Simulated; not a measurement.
# GdIr3 (AuCu3 type): the equilibrium volume, part 2 of 2

At what volume is GdIr3 (AuCu3 type) free of pressure? The cell was built by placing the elements on the sites of a structure type; the runs don't test whether it is the stable form.

DFT PBE, scalar-relativistic, plane waves, PAW.

## Step 4: Volume 16.867 Å³/atom

File input.yaml:

```yaml
crystal:
  lattice:
    - [4.0710126442, 0.0, 0.0]
    - [0.0, 4.0710126442, 0.0]
    - [0.0, 0.0, 4.0710126442]
  atoms:
    - { symbol: Gd, position: [0.0, 0.0, 0.0], spin: 7.56 }
    - { symbol: Ir, position: [0.0, 0.5, 0.5] }
    - { symbol: Ir, position: [0.5, 0.5, 0.0] }
    - { symbol: Ir, position: [0.5, 0.0, 0.5] }
basis:
  ecutwfc: 420
  ecutrho_ratio: 4
kpoints:
  mp_grid: { grid: [8, 8, 8] }
hamiltonian:
  xc: pbe
scf:
  occupations: { method: gaussian, width: 0.05 }
output:
  forces: true
  stress: true
  eigenvalues: true
  populations: true
magnetization:
  spin_polarized: true
```

Started as:

```console
$ dft run input.yaml --threads 2 --pin off --max-ram 2662MiB --backend cpu --events-out ev --progress --plain --runs-dir out
```

Output:

```text
Warning: RAYON_NUM_THREADS=2 ignored (pool sized by the plan → 2); use --threads N
Gd: projections on atomic orbitals take those of the free atom [Kr 4d10] 4f7 5s2 5p6 5d1 6s2, of charge +0.00 (hamiltonian.pseudopotentials.projection_atoms); the dataset's partial waves leave at most 2.5e-4 of an orbital's norm unspanned inside its sphere
Engine: dft, aarch64-unknown-linux-gnu
Pseudopotentials: kind: paw
Pseudopotential: Gd, paw, valence charge 18, recommended cutoff 420 eV (normal), Gd.paw
Pseudopotential: Ir, paw, valence charge 17, recommended cutoff 420 eV (normal), Ir.paw
Functional definition: PBE
  parameter kappa = 0.804
  parameter beta = 0.06672455060314922
  exchange = pbe_x(kappa = kappa, mu = beta*pi^2/3)
  correlation = pbe_c(beta = beta)
Crystal: 4 atoms, lattice volume = 67.469 Å³
Basis set: ecut = 420 eV, 1357 PW (Γ), exchange–correlation on 60×60×60 points (8 copies of the dense FFT grid, shifted against one another)
Bands: 46, of which v1, the nominal top of the filled ones, is band 35 counted from 1 (34 counted from 0)
Symmetry: 48 space group operations
Space group: Pm-3m (ITA 221), of the structure as read, at distance tolerance 4.1e-5 Å
Magnetic group: BNS 221.92 (UNI 1594), of the structure as read, at distance tolerance 4.1e-5 Å
k-points: 35 of 512
Non-local potential: Gd, projectors of the file, l = 0: 3, l = 1: 2, l = 2: 2, l = 3: 3
Non-local potential: Ir, projectors of the file, l = 0: 3, l = 1: 2, l = 2: 2, l = 3: 1
PAW form: soft (Blöchl's): semilocal exchange-correlation on the pseudo side does not see the compensation charge
PAW one-centre angular grid: Gd, 590 points (default); XC on 64 Gauss nodes
PAW one-centre angular grid: Ir, 590 points (default); XC on 64 Gauss nodes
Initial density: superposition of atomic densities (chi_scale 0.1, normalization cell, long waves kept (reshape's long-wave potential 0.00 eV rms))
Starting moments: Σ|m| = 7.56 μB on 1 of 4 sites
Initial wavefunctions: pseudopotential atomic-orbital guess
Functional: x = pbe(κ = 0.804, μ = 0.2195149727645171), c = pbe(β = 0.06672455060314922)
SCF iter   1: F=—  HF=-45142.247739 eV  |F-HF|=—  |Δ(HF+E_count)|=         —  Δρ=5.85e-2 (↑5.85e-2 ↓5.54e-2)  dr2=1.54e1  dr2_m=8.80e-2  M=6.740 μB ∫|m|=7.077 μB  β_m=0.30  ethr=3.10e-3  ⟨swp⟩=5.6  Hψ=10076  notcnv=0  defer=5
Mixer restart at iter 1: flushing history
preconditioner: auto → Kerker (q_TF=auto, 2.739 Å⁻¹)  [metal: Δε(μ)=0.011 eV  Ē_g=8.446 eV  σ=0.050 eV  W_gap=0.12  n_scr=26 (ndim 8)  ℏωp=29.6 eV  f_vac=0.000  D(μ)=4.12/eV (n_scr^D=32)]
spin=Collinear: Kerker preconditioning applied to the charge; magnetization (m = ρ↑ − ρ↓) channel mixes plain (no charge-response kernel on spin).
SCF iter   2: F=—  HF=-45140.165276 eV  |F-HF|=—  |Δ(HF+E_count)|=    2.08e0  Δρ=3.26e-2 (↑3.11e-2 ↓3.26e-2)  dr2=4.40e0  dr2_m=5.41e-2  M=6.924 μB ∫|m|=7.088 μB  β_m=0.45  ethr=3.10e-3  ⟨swp⟩=2.9  Hψ=5671  notcnv=0  defer=154
SCF iter   3: F=—  HF=-45139.364020 eV  |F-HF|=—  |Δ(HF+E_count)|=   8.01e-1  Δρ=1.25e-2 (↑1.02e-2 ↓1.25e-2)  dr2=2.20e-1  dr2_m=3.17e-2  M=6.910 μB ∫|m|=6.998 μB  β_m=0.55  ethr=3.10e-3  ⟨swp⟩=2.1  Hψ=5282  notcnv=0  defer=149
SCF iter   4: F=—  HF=-45139.396305 eV  |F-HF|=—  |Δ(HF+E_count)|=   3.23e-2  Δρ=8.37e-3 (↑4.23e-3 ↓8.37e-3)  dr2=6.63e-2  dr2_m=9.12e-3  M=6.909 μB ∫|m|=7.005 μB  β_m=0.74  ethr=3.19e-4  ⟨swp⟩=2.1  Hψ=4765  notcnv=0  defer=139
SCF iter   5: F=—  HF=-45139.466324 eV  |F-HF|=—  |Δ(HF+E_count)|=   7.00e-2  Δρ=2.57e-3 (↑1.64e-3 ↓2.57e-3)  dr2=9.82e-3  dr2_m=6.86e-4  M=6.883 μB ∫|m|=7.040 μB  β_m=0.87  ethr=9.61e-5  ⟨swp⟩=2.5  Hψ=5887  notcnv=0  defer=135
SCF iter   6: F=—  HF=-45139.466954 eV  |F-HF|=—  |Δ(HF+E_count)|=   6.30e-4  Δρ=6.13e-4 (↑4.04e-4 ↓6.13e-4)  dr2=7.83e-4  dr2_m=4.31e-5  M=6.882 μB ∫|m|=7.081 μB  β_m=0.88  ethr=1.42e-5  ⟨swp⟩=2.0  Hψ=5329  notcnv=0  defer=135
SCF iter   7: F=—  HF=-45139.467114 eV  |F-HF|=—  |Δ(HF+E_count)|=   1.59e-4  Δρ=2.17e-4 (↑2.17e-4 ↓1.86e-4)  dr2=5.79e-5  dr2_m=1.36e-5  M=6.871 μB ∫|m|=7.085 μB  β_m=0.94  ethr=1.14e-6  ⟨swp⟩=2.0  Hψ=5096  notcnv=0  defer=135
SCF iter   8: F=—  HF=-45139.467129 eV  |F-HF|=—  |Δ(HF+E_count)|=   1.52e-5  Δρ=1.08e-4 (↑1.08e-4 ↓5.25e-5)  dr2=9.85e-6  dr2_m=2.58e-6  M=6.863 μB ∫|m|=7.089 μB  β_m=0.97  ethr=8.39e-8  ⟨swp⟩=2.0  Hψ=4861  notcnv=0  defer=135
SCF iter   9: F=—  HF=-45139.467129 eV  |F-HF|=—  |Δ(HF+E_count)|=   4.67e-7  Δρ=3.15e-5 (↑3.15e-5 ↓2.88e-5)  dr2=3.60e-7  dr2_m=5.01e-7  M=6.860 μB ∫|m|=7.092 μB  β_m=0.98  ethr=1.43e-8  ⟨swp⟩=2.5  Hψ=5251  notcnv=0  defer=135
SCF iter  10: F=-45139.467130 eV  HF=-45139.467130 eV  |F-HF|=1.45e-8  |Δ(HF+E_count)|=   5.04e-7  Δρ=1.18e-5 (↑1.18e-5 ↓1.14e-5)  dr2=1.63e-8  dr2_m=7.62e-8  M=6.859 μB ∫|m|=7.094 μB  ethr=1.45e-10  ⟨swp⟩=9.4  Hψ=15028  notcnv=0
SCF 1 converged in 10 iterations: F = -45139.467130 eV  dr2 = 1.63e-8
SCF converged after 10 iterations
Magnetization: 6.8588 μB (37.9294 up, 31.0706 down)
Absolute magnetization: 7.0939 μB (∫|ρ↑−ρ↓|, with the PAW one-centre terms)
Spin contamination: 0.1752 ħ² per cell (⟨S²⟩ above its minimum at these occupations)
Per-site moments (μB) at R_I (Å): [(6.883603636238484, 1.187439266891624), (-0.03758162411271969, 1.187439266891624), (-0.03758162411271891, 1.187439266891624), (-0.03758162411271932, 1.187439266891624)]
Free energy (F): -45139.467130 eV
Harris-Foulkes:  -45139.467130 eV  (|F-HF|=1.45e-8)
Internal energy: -45139.459813 eV  (E = F + TS)
E sigma→0 (E₀):  -45139.463471 eV
Entropy (-TS):   -0.007317 eV (-1.829 meV/atom)
Fermi energy:    21.265928 eV
--- Per-component energies (eV) ---
  E_band       = -256.292982
  E_kinetic    = 2278.395147
  E_local      = -5139.388237  (includes V_loc(G=0)·N_el)
  E_nonlocal   = 508.549687
  E_hartree    = 2026.214944
  E_xc         = -1039.062927
  E_vxc        = -1155.634138  (∫ρ·V_xc dr)
  E_paw        = -34119.922240  (= ΣΔE_a)
  E_vpaw       = -800.650945  (= ΣTr[D̂ρ^β])
  E_aug_tail   = 0.000211  (compensation charges beyond the density's cutoff)
  E_ewald      = -9654.246398
  E_smearing   = -0.007317  (= −TS)
  E_closure    = -0.000000  (closes the sum)
  Σ components = -45139.467130   (vs F -45139.467130, Δ=0.00e0)
--- Forces (eV/Å), atoms counted from 1 ---
  atom   1  Gd    -0.00000000    -0.00000000     0.00000000
  atom   2  Ir     0.00000000    -0.00000000     0.00000000
  atom   3  Ir     0.00000000    -0.00000000    -0.00000000
  atom   4  Ir    -0.00000000    -0.00000000    -0.00000000
  max |Σ_I F_I| component: 6.36e-29 eV/Å
--- Stress (GPa, compression-positive) ---
       -0.028912       0.000000       0.000000
       -0.000000      -0.028912       0.000000
       -0.000000       0.000000      -0.028912
  P = ⅓ Tr σ = -0.0289 GPa (-0.289 kbar)
--- Band table (eV; the first three rows and the last of 70) ---
  k-point 0 ↑: bands = ["-70.3326", "-70.3040", "-70.3040", "-27.3680", "-27.3680", "-27.3680", "-27.1445", "-27.1445", "-27.1445", "-27.0738", "-27.0738", "-27.0738", "-21.9106", "0.5141", "0.5141", "0.5141", "13.0947", "15.7994", "15.7994", "16.1134", "16.3791", "16.3791", "16.3791", "18.5959", "18.5959", "18.5959", "18.5998", "18.5998", "18.5998", "18.6027", "19.4489", "19.4489", "19.4489", "21.3167", "21.3167", "22.4161", "22.8956", "22.8956", "22.8956", "24.7702", "24.7702", "24.7702", "26.3075", "26.3075", "29.0904", "29.0904"]
  k-point 1 ↑: bands = ["-70.3316", "-70.3049", "-70.3039", "-27.3621", "-27.3621", "-27.3583", "-27.1463", "-27.1463", "-27.1450", "-27.0857", "-27.0779", "-27.0779", "-21.9074", "0.4741", "0.5080", "0.5080", "13.3172", "15.9314", "15.9639", "16.2470", "16.4474", "16.5203", "16.5203", "18.5678", "18.5678", "18.5822", "18.5940", "18.5980", "18.6006", "18.6006", "19.3438", "19.5807", "19.5807", "21.1591", "21.3483", "22.1768", "22.1768", "22.2319", "22.8962", "23.5650", "25.1296", "25.1296", "26.2128", "26.8027", "28.8915", "28.8915"]
  k-point 2 ↑: bands = ["-70.3290", "-70.3076", "-70.3039", "-27.3467", "-27.3467", "-27.3306", "-27.1522", "-27.1522", "-27.1461", "-27.1190", "-27.0875", "-27.0875", "-21.8998", "0.3796", "0.4936", "0.4936", "13.9438", "16.2299", "16.4283", "16.6226", "16.6370", "16.9320", "16.9320", "18.5190", "18.5190", "18.5379", "18.5537", "18.5896", "18.6022", "18.6022", "19.0870", "19.8950", "19.8950", "20.7325", "20.9943", "20.9943", "21.3862", "21.7417", "21.7720", "22.8976", "24.9805", "24.9805", "25.9420", "26.7841", "28.8817", "29.0908"]
  k-point 34 ↓: bands = ["-70.3331", "-70.3331", "-70.3331", "-27.5292", "-27.3152", "-27.3152", "-27.3152", "-27.1680", "-27.1680", "-27.0659", "-27.0659", "-27.0659", "-18.8800", "2.5191", "2.5191", "2.5191", "15.4788", "15.4788", "15.4788", "16.8994", "18.5931", "18.5931", "18.5931", "19.4034", "19.4034", "19.4034", "20.0872", "20.0872", "21.0315", "22.4299", "22.4299", "22.4299", "23.3010", "23.3010", "23.3010", "23.7276", "23.7276", "23.7276", "23.9824", "24.1629", "24.1629", "24.1629", "25.1882", "25.1882", "25.1882", "29.1607"]
--- Löwdin populations: 4 sites ---
  site symbol       q [e]    m [muB]
     0     Gd     18.3995     6.9721
     1     Ir     16.7245    -0.0374
     2     Ir     16.7245    -0.0374
     3     Ir     16.7245    -0.0374
  spilling = 0.006188 (of n_electrons = 69.000000)
```

Wall time 12 s (2 threads of Arm Neoverse V1, shared host); peak memory 0.53 GiB.

In short: volume 16.867 Å³/atom, pressure -0.03 GPa, no gap, spin moments in the atoms' spheres Gd 6.88 μB.

## Step 5: Pressure against volume so far

```csv
step,level,mesh,relaxed,volume (Å³/atom),pressure (GPa)
2,PBE,8×8×8,nothing,17.885,-10.41
3,PBE,8×8×8,nothing,16.644,2.78
4,PBE,8×8×8,nothing,16.867,-0.03
```

The cell before and after:

| cell as typed | before | after | change |
| --- | --- | --- | --- |
| a (Å) | 4.151 | 4.071 | -1.9 % |
| b (Å) | 4.151 | 4.071 | -1.9 % |
| c (Å) | 4.151 | 4.071 | -1.9 % |
| volume (Å³/atom) | 17.885 | 16.867 | -5.7 % |
| shortest distance (Å) | 2.935 | 2.879 | -1.9 % |
| space group | Pm-3m | Pm-3m | same |

## Step 6: Results

The summary covers parts 1 to 2. Changes of volume or cell count from the first structure of part 1.

| quantity | value |
| --- | --- |
| volume | 16.867 Å³/atom |
| pressure | -0.03 GPa |
| conventional cell | a = 4.071 Å, b = 4.071 Å, c = 4.071 Å, α = 90.00°, β = 90.00°, γ = 90.00° |
| gap on the mesh | none (metal) |
| spin moments in spheres | Gd 6.88 μB |

In words: Over the 3 runs shown the cell moved from 17.89 to 16.87 Å³/atom, a change of -5.7 %, where the pressure is zero within 0.03 GPa. Spin–orbit coupling is left out, though the cell holds Ir; in elements this heavy it can shift levels and gaps by tenths of an eV. No U acts on the 4f shell, so its levels can lie too near the Fermi level.
